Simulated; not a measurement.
# Li started on a Ga site and Li started on a Ga site in perovskite LaGaO3, 40 atoms, charge 0

How does the host give way around this defect, and what happens to the levels at the gap? The levels of theory are PBEsol, HSE06 and r²SCAN.

Method: density functional theory, PAW datasets, plane waves.

### 1 The system as built

40 atoms (8 La, 2 Li, 6 Ga, 24 O); a = 7.729 Å, b = 7.729 Å, c = 7.729 Å, α = 90.00°, β = 90.00°, γ = 90.00°. All atoms were shaken off their sites by about 0.02 Å along each axis. Defect site 1: (0.250, 0.250, 0.250). Defect site 2: (0.250, 0.750, 0.750).

The runs, in order: (2) PBEsol relaxation at the single k point (¼, ¼, ¼), on 8 threads of Intel Xeon Platinum 8259CL at 2.50GHz; (3) HSE06 single point at the single k point (¼, ¼, ¼), on 8 threads of Intel Xeon Platinum 8259CL at 2.50GHz; (4) r²SCAN single point at the single k point (¼, ¼, ¼), on 8 threads of Intel Xeon Platinum 8259CL at 2.50GHz.

### 2 PBEsol relaxation in the fixed cell

in.yaml reads:

```yaml
crystal:
  lattice:
    - [7.729308, 0.000000, 0.000000]
    - [0.000000, 7.729308, 0.000000]
    - [0.000000, 0.000000, 7.729308]
  atoms:
    - { symbol: La, position: [0.000278, 0.001440, 0.002998] }
    - { symbol: La, position: [0.000726, 0.998466, 0.499796] }
    - { symbol: La, position: [0.002008, 0.498371, 0.000167] }
    - { symbol: La, position: [0.005006, 0.503038, 0.501659] }
    - { symbol: La, position: [0.498590, 0.001629, 0.997814] }
    - { symbol: La, position: [0.500415, 0.998821, 0.503337] }
    - { symbol: La, position: [0.500553, 0.499928, 0.998958] }
    - { symbol: La, position: [0.505740, 0.498112, 0.505186] }
    - { symbol: Li, position: [0.253599, 0.247344, 0.249129] }
    - { symbol: Li, position: [0.249997, 0.748252, 0.751308] }
    - { symbol: Ga, position: [0.251157, 0.252594, 0.749837] }
    - { symbol: Ga, position: [0.252280, 0.751097, 0.247801] }
    - { symbol: Ga, position: [0.749381, 0.249401, 0.249744] }
    - { symbol: Ga, position: [0.748906, 0.252321, 0.749766] }
    - { symbol: Ga, position: [0.748485, 0.748441, 0.247354] }
    - { symbol: Ga, position: [0.750068, 0.747862, 0.749025] }
    - { symbol: O, position: [0.256241, 0.250583, 0.996795] }
    - { symbol: O, position: [0.252437, 0.251960, 0.498005] }
    - { symbol: O, position: [0.252627, 0.749680, 0.995529] }
    - { symbol: O, position: [0.254238, 0.752232, 0.502043] }
    - { symbol: O, position: [0.757509, 0.247886, 0.995587] }
    - { symbol: O, position: [0.747037, 0.249508, 0.501311] }
    - { symbol: O, position: [0.750827, 0.749711, 0.999223] }
    - { symbol: O, position: [0.750201, 0.749106, 0.498918] }
    - { symbol: O, position: [0.999143, 0.253423, 0.254551] }
    - { symbol: O, position: [0.000351, 0.251723, 0.747418] }
    - { symbol: O, position: [0.002701, 0.749736, 0.253051] }
    - { symbol: O, position: [0.003485, 0.748996, 0.749195] }
    - { symbol: O, position: [0.503082, 0.246461, 0.250385] }
    - { symbol: O, position: [0.498063, 0.246759, 0.750028] }
    - { symbol: O, position: [0.497608, 0.750742, 0.246254] }
    - { symbol: O, position: [0.498545, 0.747353, 0.747575] }
    - { symbol: O, position: [0.251393, 0.000551, 0.244762] }
    - { symbol: O, position: [0.248949, 0.000827, 0.751457] }
    - { symbol: O, position: [0.249551, 0.498192, 0.250246] }
    - { symbol: O, position: [0.251265, 0.501277, 0.752660] }
    - { symbol: O, position: [0.751622, 0.000139, 0.251229] }
    - { symbol: O, position: [0.748676, 0.001369, 0.754966] }
    - { symbol: O, position: [0.750722, 0.500512, 0.248636] }
    - { symbol: O, position: [0.746262, 0.499640, 0.748317] }
  symmetry: { detect: false }
kpoints:
  mp_grid: { grid: [1, 1, 1], shift: [0.25, 0.25, 0.25] }
hamiltonian:
  xc: pbesol
scf:
  occupations: { method: fermi_dirac, width: 0.01 }
relax:
  f_tol: 0.03
  max_steps: 80
  escape_saddle: false
  adjacent_minimum: "off"
output:
  forces: true
  eigenvalues: true
  populations: true
```

On the command line:

```
> dft run in.yaml --threads 8 --pin off --max-ram 13300MiB --runs-dir r --events-out ev --progress --plain
```

Output:

```text
La: projections on atomic orbitals take those of the free atom [Kr 4d10] 4f0 5s2 5p6 5d1 6s2, of charge +0.00 (hamiltonian.pseudopotentials.projection_atoms); the dataset's partial waves leave at most 1.9e-5 of an orbital's norm unspanned inside its sphere
Pseudopotentials: kind: paw
Functional definition: PBEsol
  exchange = pbesol_x
  correlation = pbesol_c
Crystal: 40 atoms, lattice volume = 461.766 Å³
Basis set: ecut = 420 eV, 9045 PW (Γ), exchange–correlation on 108×108×108 points (8 copies of the dense FFT grid, shifted against one another)
Bands: 198, of which v1, the nominal top of the filled ones, is band 158 counted from 1 (157 counted from 0)
Symmetry: 1 space group operations
k-points: 1
Non-local potential: La, projectors of the file, l = 0: 3, l = 1: 2, l = 2: 2, l = 3: 3
Non-local potential: Li, projectors of the file, l = 0: 3, l = 1: 2, l = 2: 1
Non-local potential: Ga, projectors of the file, l = 0: 2, l = 1: 2, l = 2: 3, l = 3: 1
Non-local potential: O, projectors of the file, l = 0: 2, l = 1: 2, l = 2: 1
PAW form: soft (Blöchl's): semilocal exchange-correlation on the pseudo side does not see the compensation charge
PAW frozen core: La, regenerated for the run's functional, and the local potential with it (the file was generated under x = pbe(κ = 0.804, μ = 0.2195149727645171), c = pbe(β = 0.06672455060314922))
PAW frozen core: Ga, regenerated for the run's functional, and the local potential with it (the file was generated under x = pbe(κ = 0.804, μ = 0.2195149727645171), c = pbe(β = 0.06672455060314922))
PAW frozen core: O, regenerated for the run's functional, and the local potential with it (the file was generated under x = pbe(κ = 0.804, μ = 0.2195149727645171), c = pbe(β = 0.06672455060314922))
PAW one-centre angular grid: La, 590 points (default); XC on 64 Gauss nodes
PAW one-centre angular grid: Li, 110 points (default); XC on 64 Gauss nodes
PAW one-centre angular grid: Ga, 590 points (default); XC on 64 Gauss nodes
PAW one-centre angular grid: O, 110 points (default); XC on 64 Gauss nodes
Initial density: superposition of atomic densities (neutral atoms: chi_scale 0, normalization atom), corrected by the library's trained network
Initial wavefunctions: pseudopotential atomic-orbital guess
Functional: x = pbesol(κ = 0.804, μ = 0.12345679012345678), c = pbesol(β = 0.046)
SCF iter   1: F=—  HF=-85656.067667 eV  |F-HF|=—  |Δ(HF+E_count)|=         —  Δρ=2.78e-2  dr2=4.21e0  ethr=1.77e-3  ⟨swp⟩=4.0  Hψ=658  notcnv=0
preconditioner: auto → Resta (q_TF=auto, 2.561 Å⁻¹)  ε∞=6.8  [insulator: Δε(μ)=0.097 eV  Ē_g=12.325 eV  σ=0.010 eV  W_gap=0.98  n_scr=122 (ndim 8)  ℏωp=29.7 eV  f_vac=0.000  D(μ)=3.03/eV (n_scr^D=6)  ε∞_Penn≈6.8]
SCF iter   2: F=—  HF=-85655.313623 eV  |F-HF|=—  |Δ(HF+E_count)|=   7.54e-1  Δρ=9.39e-3  dr2=3.77e-1  ethr=1.33e-3  ⟨swp⟩=2.0  Hψ=300  notcnv=0  defer=31
SCF iter   3: F=—  HF=-85655.243209 eV  |F-HF|=—  |Δ(HF+E_count)|=   7.04e-2  Δρ=3.77e-3  dr2=9.48e-2  ethr=1.19e-4  ⟨swp⟩=3.0  Hψ=180  notcnv=0  defer=31
SCF iter   4: F=—  HF=-85655.220344 eV  |F-HF|=—  |Δ(HF+E_count)|=   2.29e-2  Δρ=1.08e-3  dr2=4.17e-3  ethr=3.00e-5  ⟨swp⟩=6.0  Hψ=261  notcnv=0  defer=31
SCF iter   5: F=—  HF=-85655.221256 eV  |F-HF|=—  |Δ(HF+E_count)|=   9.13e-4  Δρ=4.92e-4  dr2=1.24e-3  ethr=1.32e-6  ⟨swp⟩=2.0  Hψ=354  notcnv=0  defer=31
SCF iter   6: F=—  HF=-85655.220679 eV  |F-HF|=—  |Δ(HF+E_count)|=   5.77e-4  Δρ=1.76e-4  dr2=1.77e-4  ethr=3.93e-7  ⟨swp⟩=2.0  Hψ=302  notcnv=0  defer=31
SCF iter   7: F=—  HF=-85655.220671 eV  |F-HF|=—  |Δ(HF+E_count)|=   8.28e-6  Δρ=1.17e-4  dr2=7.85e-5  ethr=5.59e-8  ⟨swp⟩=2.0  Hψ=272  notcnv=0  defer=31
SCF iter   8: F=-85655.220658 eV  HF=-85655.220663 eV  |F-HF|=5.26e-6  |Δ(HF+E_count)|=   7.44e-6  Δρ=3.35e-5  dr2=6.61e-6  ethr=7.12e-9  ⟨swp⟩=11.0  Hψ=950  notcnv=0
SCF 1 converged in 8 iterations: F = -85655.220658 eV  dr2 = 6.61e-6
relax step   1: F+E_penalty+E_count = -85655.22065790 eV  Δ(F+E_penalty+E_count) = +0.000e0 eV  max|allowed force component| = 1.153e0 eV/Å  Δτ_max = 0.0000 Å  (8 SCF iters, dr2 threshold 2.25e-5 eV, accepted)
Initial density: handed on by an earlier stage of this run
Initial wavefunctions: those handed on with the density
SCF iter   1: F=—  HF=-85659.910018 eV  |F-HF|=—  |Δ(HF+E_count)|=         —  Δρ=6.01e-2  dr2=3.56e1  ethr=3.10e-3  ⟨swp⟩=7.0  Hψ=638  notcnv=0
preconditioner: auto → Resta (q_TF=auto, 2.561 Å⁻¹)  ε∞=6.7  [insulator: Δε(μ)=0.054 eV  Ē_g=12.460 eV  σ=0.010 eV  W_gap=0.87  n_scr=122 (ndim 8)  ℏωp=29.7 eV  f_vac=0.000  D(μ)=23.62/eV (n_scr^D=250)  ε∞_Penn≈6.7]
SCF iter   2: F=—  HF=-85656.249018 eV  |F-HF|=—  |Δ(HF+E_count)|=    3.66e0  Δρ=3.97e-2  dr2=6.05e0  ethr=3.10e-3  ⟨swp⟩=3.0  Hψ=306  notcnv=0  defer=33
SCF iter   3: F=—  HF=-85655.754418 eV  |F-HF|=—  |Δ(HF+E_count)|=   4.95e-1  Δρ=1.75e-2  dr2=4.94e0  ethr=1.91e-3  ⟨swp⟩=2.0  Hψ=268  notcnv=0  defer=33
SCF iter   4: F=—  HF=-85655.672177 eV  |F-HF|=—  |Δ(HF+E_count)|=   8.22e-2  Δρ=2.86e-2  dr2=5.35e0  ethr=1.56e-3  ⟨swp⟩=3.0  Hψ=296  notcnv=0  defer=33
SCF iter   5: F=—  HF=-85655.570053 eV  |F-HF|=—  |Δ(HF+E_count)|=   1.02e-1  Δρ=2.45e-2  dr2=4.09e0  ethr=1.56e-3  ⟨swp⟩=1.0  Hψ=228  notcnv=0  defer=33
SCF iter   6: F=—  HF=-85655.358527 eV  |F-HF|=—  |Δ(HF+E_count)|=   2.12e-1  Δρ=1.74e-2  dr2=2.07e0  ethr=1.29e-3  ⟨swp⟩=1.0  Hψ=164  notcnv=0  defer=33
SCF iter   7: F=—  HF=-85655.263449 eV  |F-HF|=—  |Δ(HF+E_count)|=   9.51e-2  Δρ=1.02e-2  dr2=8.29e-1  ethr=6.56e-4  ⟨swp⟩=1.0  Hψ=164  notcnv=0  defer=34
SCF iter   8: F=—  HF=-85655.267055 eV  |F-HF|=—  |Δ(HF+E_count)|=   3.61e-3  Δρ=1.08e-2  dr2=9.16e-1  ethr=2.62e-4  ⟨swp⟩=1.0  Hψ=228  notcnv=0  defer=34
SCF iter   9: F=—  HF=-85655.254586 eV  |F-HF|=—  |Δ(HF+E_count)|=   1.25e-2  Δρ=9.10e-3  dr2=6.40e-1  ethr=2.62e-4  ⟨swp⟩=1.0  Hψ=164  notcnv=0  defer=34
SCF iter  10: F=—  HF=-85655.248551 eV  |F-HF|=—  |Δ(HF+E_count)|=   6.03e-3  Δρ=5.56e-3  dr2=2.38e-1  ethr=2.03e-4  ⟨swp⟩=1.0  Hψ=164  notcnv=0  defer=34
[... from here the SCF cycle lines were not kept, up to the last twenty ...]
relax step   2: F+E_penalty+E_count = -85655.24662348 eV  Δ(F+E_penalty+E_count) = -2.597e-2 eV  max|allowed force component| = 1.054e0 eV/Å  Δτ_max = 0.1951 Å  (15 SCF iters, dr2 threshold 8.31e-5 eV, accepted)
preconditioner: auto → Resta (q_TF=auto, 2.561 Å⁻¹)  ε∞=6.5  [insulator: Δε(μ)=0.024 eV  Ē_g=12.620 eV  σ=0.010 eV  W_gap=0.53  n_scr=122 (ndim 8)  ℏωp=29.7 eV  f_vac=0.000  D(μ)=71.95/eV (n_scr^D=1188)  ε∞_Penn≈6.5]
relax step   3: F+E_penalty+E_count = -85655.63632105 eV  Δ(F+E_penalty+E_count) = -3.897e-1 eV  max|allowed force component| = 3.897e-1 eV/Å  Δτ_max = 0.2000 Å  (9 SCF iters, dr2 threshold 6.95e-5 eV, accepted)
[... from here on, the SCF cycles and remarks between the steps are left out ...]
relax step   4: F+E_penalty+E_count = -85656.04118829 eV  Δ(F+E_penalty+E_count) = -4.049e-1 eV  max|allowed force component| = 4.313e-1 eV/Å  Δτ_max = 0.2000 Å  (9 SCF iters, dr2 threshold 2.08e-5 eV, accepted)
relax step   5: F+E_penalty+E_count = -85656.44681841 eV  Δ(F+E_penalty+E_count) = -4.056e-1 eV  max|allowed force component| = 3.490e-1 eV/Å  Δτ_max = 0.1961 Å  (8 SCF iters, dr2 threshold 2.54e-5 eV, accepted)
relax step   6: F+E_penalty+E_count = -85656.92058480 eV  Δ(F+E_penalty+E_count) = -4.738e-1 eV  max|allowed force component| = 3.145e-1 eV/Å  Δτ_max = 0.2000 Å  (8 SCF iters, dr2 threshold 7.98e-5 eV, accepted)
relax step   7: F+E_penalty+E_count = -85657.26989609 eV  Δ(F+E_penalty+E_count) = -3.493e-1 eV  max|allowed force component| = 1.163e-1 eV/Å  Δτ_max = 0.2000 Å  (7 SCF iters, dr2 threshold 6.48e-5 eV, accepted)
relax step   8: F+E_penalty+E_count = -85657.39048775 eV  Δ(F+E_penalty+E_count) = -1.206e-1 eV  max|allowed force component| = 1.580e-1 eV/Å  Δτ_max = 0.2000 Å  (8 SCF iters, dr2 threshold 1.85e-6 eV, accepted)
relax step   9: F+E_penalty+E_count = -85657.47689894 eV  Δ(F+E_penalty+E_count) = -8.641e-2 eV  max|allowed force component| = 8.822e-2 eV/Å  Δτ_max = 0.1654 Å  (7 SCF iters, dr2 threshold 3.41e-6 eV, accepted)
relax step  10: F+E_penalty+E_count = -85657.48679312 eV  Δ(F+E_penalty+E_count) = -9.894e-3 eV  max|allowed force component| = 1.018e-1 eV/Å  Δτ_max = 0.0752 Å  (7 SCF iters, dr2 threshold 2.43e-6 eV, accepted)
relax step  11: F+E_penalty+E_count = -85657.48018848 eV  Δ(F+E_penalty+E_count) = +6.605e-3 eV  max|allowed force component| = 1.949e-1 eV/Å  Δτ_max = 0.0345 Å  (6 SCF iters, dr2 threshold 3.23e-6 eV, rejected (line search))
relax step  12: F+E_penalty+E_count = -85657.49233310 eV  Δ(F+E_penalty+E_count) = -5.540e-3 eV  max|allowed force component| = 3.335e-2 eV/Å  Δτ_max = 0.0171 Å  (8 SCF iters, accepted)
SCF iter   1: F=—  HF=-85657.493234 eV  |F-HF|=—  |Δ(HF+E_count)|=         —  Δρ=1.49e-3  dr2=1.28e-2  ethr=7.71e-5  ⟨swp⟩=2.0  Hψ=301  notcnv=0  defer=19
preconditioner: auto → Resta (q_TF=auto, 2.561 Å⁻¹)  ε∞=5.6  [insulator: Δε(μ)=0.088 eV  Ē_g=14.288 eV  σ=0.010 eV  W_gap=0.98  n_scr=122 (ndim 8)  ℏωp=30.5 eV  f_vac=0.000  D(μ)=5.43/eV (n_scr^D=26)  ε∞_Penn≈5.6]
SCF iter   2: F=—  HF=-85657.492414 eV  |F-HF|=—  |Δ(HF+E_count)|=   8.20e-4  Δρ=5.77e-4  dr2=1.43e-3  ethr=4.04e-6  ⟨swp⟩=2.0  Hψ=229  notcnv=0  defer=20
SCF iter   3: F=—  HF=-85657.492247 eV  |F-HF|=—  |Δ(HF+E_count)|=   1.67e-4  Δρ=1.98e-4  dr2=2.56e-4  ethr=4.54e-7  ⟨swp⟩=1.0  Hψ=178  notcnv=0  defer=20
SCF iter   4: F=—  HF=-85657.492235 eV  |F-HF|=—  |Δ(HF+E_count)|=   1.13e-5  Δρ=4.76e-5  dr2=7.99e-6  ethr=8.10e-8  ⟨swp⟩=2.0  Hψ=302  notcnv=0  defer=20
SCF iter   5: F=—  HF=-85657.493183 eV  |F-HF|=—  |Δ(HF+E_count)|=   9.47e-4  Δρ=1.54e-5  dr2=8.89e-7  ethr=2.53e-9  ⟨swp⟩=2.0  Hψ=336  notcnv=0  defer=20
SCF iter   6: F=—  HF=-85657.493183 eV  |F-HF|=—  |Δ(HF+E_count)|=   1.75e-7  Δρ=6.34e-6  dr2=1.23e-7  ethr=3.16e-11  ⟨swp⟩=12.0  Hψ=967  notcnv=0
SCF iter   7: F=-85657.493183 eV  HF=-85657.493183 eV  |F-HF|=2.78e-9  |Δ(HF+E_count)|=   7.49e-9  Δρ=2.05e-6  dr2=1.64e-8  ethr=3.16e-11  ⟨swp⟩=4.0  Hψ=622  notcnv=0
SCF 13 converged in 7 iterations: F = -85657.493183 eV  dr2 = 1.64e-8
relax step  13: F+E_penalty+E_count = -85657.49318263 eV  Δ(F+E_penalty+E_count) = -8.495e-4 eV  max|allowed force component| = 6.153e-3 eV/Å  Δτ_max = 0.0111 Å  (7 SCF iters, accepted)
SCF converged after 7 iterations
Free energy (F): -85657.493183 eV
Harris-Foulkes:  -85657.493183 eV  (|F-HF|=2.78e-9)
Internal energy: -85657.489953 eV  (E = F + TS)
E sigma→0 (E₀):  -85657.491568 eV
Entropy (-TS):   -0.003230 eV (-0.081 meV/atom)
Fermi energy:    10.405478 eV
--- Per-component energies (eV) ---
  E_band       = 218.524952
  E_kinetic    = 6500.218289
  E_local      = -20771.421601  (includes V_loc(G=0)·N_el)
  E_nonlocal   = 4486.752827
  E_hartree    = 8893.310309
  E_xc         = -3298.252080
  E_vxc        = -3815.057147  (∫ρ·V_xc dr)
  E_paw        = -58082.116537  (= ΣΔE_a)
  E_vpaw       = -3968.645564  (= ΣTr[D̂ρ^β])
  E_aug_tail   = 0.057792  (compensation charges beyond the density's cutoff)
  E_ewald      = -23393.419805
  E_core_change = 7.380852  (= ΣΔE_core)
  E_smearing   = -0.003230  (= −TS)
  E_closure    = -0.000000  (closes the sum)
  Σ components = -85657.493183   (vs F -85657.493183, Δ=0.00e0)
--- Forces (eV/Å), atoms counted from 1 ---
  atom   1  La    -0.00322637     0.00502356     0.00191630
  atom   2  La     0.00011645     0.00146512    -0.00095970
  atom   3  La     0.00232212    -0.00478790     0.00317414
  atom   4  La    -0.00072297     0.00074493    -0.00137341
  atom   5  La     0.00102525    -0.00087722     0.00126988
  atom   6  La    -0.00139148     0.00420625    -0.00327680
  atom   7  La    -0.00102866    -0.00175605     0.00081981
  atom   8  La     0.00205108    -0.00484306    -0.00273763
  atom   9  Li     0.00015250     0.00020773    -0.00008163
  atom  10  Li    -0.00010169    -0.00003708     0.00021888
  atom  11  Ga    -0.00026383    -0.00022079    -0.00030359
  atom  12  Ga    -0.00032884    -0.00035995     0.00022267
  atom  13  Ga     0.00026226    -0.00045171     0.00006440
  atom  14  Ga     0.00028168    -0.00075277     0.00018336
  atom  15  Ga     0.00015763     0.00031161    -0.00019809
  atom  16  Ga     0.00011485     0.00028331    -0.00065315
  atom  17  O      0.00082179     0.00359487     0.00208607
  atom  18  O     -0.00064171    -0.00281095    -0.00159149
  atom  19  O      0.00272887    -0.00077588    -0.00556960
  atom  20  O     -0.00221027    -0.00000915     0.00490938
  atom  21  O     -0.00295515     0.00125318    -0.00293519
  atom  22  O      0.00277933    -0.00120519     0.00250882
  atom  23  O     -0.00020216    -0.00067851     0.00000578
  atom  24  O      0.00039590     0.00025498    -0.00019726
  atom  25  O      0.00165546     0.00162109     0.00134772
  atom  26  O      0.00339624     0.00027649    -0.00147391
  atom  27  O     -0.00040165     0.00334944    -0.00304629
  atom  28  O      0.00490915     0.00230443    -0.00476842
  atom  29  O     -0.00120569    -0.00160703    -0.00054190
  atom  30  O     -0.00315676    -0.00011697     0.00160926
  atom  31  O      0.00047887    -0.00279549     0.00338399
  atom  32  O     -0.00484587    -0.00148609     0.00483265
  atom  33  O      0.00111271    -0.00584739     0.00271037
  atom  34  O     -0.00048972    -0.00348536     0.00186274
  atom  35  O     -0.00109501     0.00615280    -0.00223635
  atom  36  O      0.00048188     0.00342636    -0.00135225
  atom  37  O     -0.00119190     0.00017573     0.00245128
  atom  38  O     -0.00348031    -0.00210658    -0.00147853
  atom  39  O      0.00076962    -0.00004108    -0.00264044
  atom  40  O      0.00292601     0.00240073     0.00183991
  max |Σ_I F_I| component: 1.78e-6 eV/Å
--- Band table (eV) ---
  k-point 0: bands = [... 146 lower levels ..., "9.9453", "9.9529", "9.9910", "10.0530", "10.0658", "10.0890", "10.1607", "10.1666", "10.2450", "10.2621", "10.3490", "10.3606", "10.4476", "10.5012", "15.3260", "15.4017", "15.4677", "15.4742", "15.4790", "15.4905", "15.4952", "15.5027", "15.5404", "15.5490", ... 28 higher levels ...]
--- Relaxed structure (13 steps of the walk, 12 accepted, 0 SCFs on fresh bases) ---
  F+E_penalty+E_count = -85657.49318263 eV   max|allowed force component| = 6.153e-3 eV/Å
  atoms:
    - { symbol: La, position: [0.0006319091837270444, -0.015621397994384171, -0.004329569863995203] }
    - { symbol: La, position: [0.01660901790195472, 1.0164861069505138, 0.49540989807789365] }
[... 2 atoms left out ...]
    - { symbol: La, position: [0.47748995086680135, -0.008283516306492433, 1.001308935127193] }
[... 3 atoms left out ...]
    - { symbol: Li, position: [0.2509878080055546, 0.24988384274142897, 0.24979719306902734] }
    - { symbol: Li, position: [0.25099560046567204, 0.7498865016846201, 0.749792298029044] }
[... 1 atom left out ...]
    - { symbol: Ga, position: [0.2509981940693946, 0.7498910672511342, 0.24980414105519724] }
[... 4 atoms left out ...]
    - { symbol: O, position: [0.21969578387920013, 0.28898977235347395, 0.9941857840782725] }
[... 1 atom left out ...]
    - { symbol: O, position: [0.2912475563680243, 0.7196459657357287, 1.0059400825029807] }
[... 13 atoms left out ...]
    - { symbol: O, position: [0.22796401934293464, -0.00637923957814942, 0.2105634169050958] }
    - { symbol: O, position: [0.22855671918215884, 0.004194744148926082, 0.7857706541884457] }
[... 6 atoms left out; the next input holds them all, rounded ...]
--- Löwdin populations: 40 sites ---
  site symbol       q [e]
     0     La     10.0096
     1     La     10.0130
     2     La     10.0041
     3     La     10.0170
     4     La     10.0170
     5     La     10.0040
     6     La     10.0129
     7     La     10.0096
     8     Li      2.2684
     9     Li      2.2674
    10     Ga     12.1589
    11     Ga     12.1580
    12     Ga     12.1576
    13     Ga     12.1492
    14     Ga     12.1487
    15     Ga     12.1572
    16      O      6.5420
    17      O      6.5420
    18      O      6.5491
    19      O      6.5491
    20      O      6.5428
    21      O      6.5428
    22      O      6.5482
    23      O      6.5481
    24      O      6.5666
    25      O      6.5679
    26      O      6.5667
    27      O      6.5636
    28      O      6.5666
    29      O      6.5679
    30      O      6.5667
    31      O      6.5636
    32      O      6.5592
    33      O      6.5659
    34      O      6.5592
    35      O      6.5659
    36      O      6.5760
    37      O      6.5756
    38      O      6.5760
    39      O      6.5756
  spilling = 0.003165 (of n_electrons = 316.000000)
```

Wall time 55 s (8 threads of Intel Xeon Platinum 8259CL at 2.50GHz, shared host); peak memory 1 GiB.

Step by step:

| accepted step | energy change (eV) | largest force component (eV/Å) | SCF cycles |
| --- | --- | --- | --- |
| 1 | 0.000 | 1.153 | 8 |
| 2 | -0.026 | 1.054 | 15 |
| 3 | -0.416 | 0.390 | 9 |
| 4 | -0.821 | 0.431 | 9 |
| 5 | -1.226 | 0.349 | 8 |
| 6 | -1.700 | 0.315 | 8 |
| 7 | -2.049 | 0.116 | 7 |
| 8 | -2.170 | 0.158 | 8 |
| 9 | -2.256 | 0.088 | 7 |
| 10 | -2.266 | 0.102 | 7 |
| 11 | -2.272 | 0.033 | 8 |
| 12 | -2.273 | 0.006 | 7 |

Largest shifts, less the median shift:

| atom | shift (Å) | dx | dy | dz |
| --- | --- | --- | --- | --- |
| O23 | 0.462 | -0.269 | 0.375 | 0.013 |
| O24 | 0.457 | 0.267 | -0.371 | -0.001 |
| O38 | 0.454 | 0.209 | 0.007 | -0.404 |
| O22 | 0.440 | -0.359 | 0.254 | -0.004 |
| O27 | 0.413 | -0.052 | -0.185 | -0.366 |
| O17 | 0.412 | -0.287 | 0.295 | -0.020 |
| O31 | 0.412 | 0.055 | 0.177 | 0.368 |
| O40 | 0.410 | -0.164 | -0.020 | 0.375 |

Distances from the placed atom Li9:

| atom | before (Å) | after (Å) | own shift (Å) |
| --- | --- | --- | --- |
| O25 | 1.968 | 2.008 | 0.331 |
| O29 | 1.928 | 2.008 | 0.368 |
| O33 | 1.908 | 2.012 | 0.325 |
| O35 | 1.939 | 2.012 | 0.360 |
| O18 | 1.924 | 2.013 | 0.397 |
| O17 | 1.951 | 2.013 | 0.410 |
| La2 | 3.358 | 3.184 | 0.189 |
| La7 | 3.346 | 3.184 | 0.179 |

Top filled level 10.361 eV, lowest empty level 10.448 eV: 0.09 eV apart at the single k point (¼, ¼, ¼).

[end of part 1 of 3]
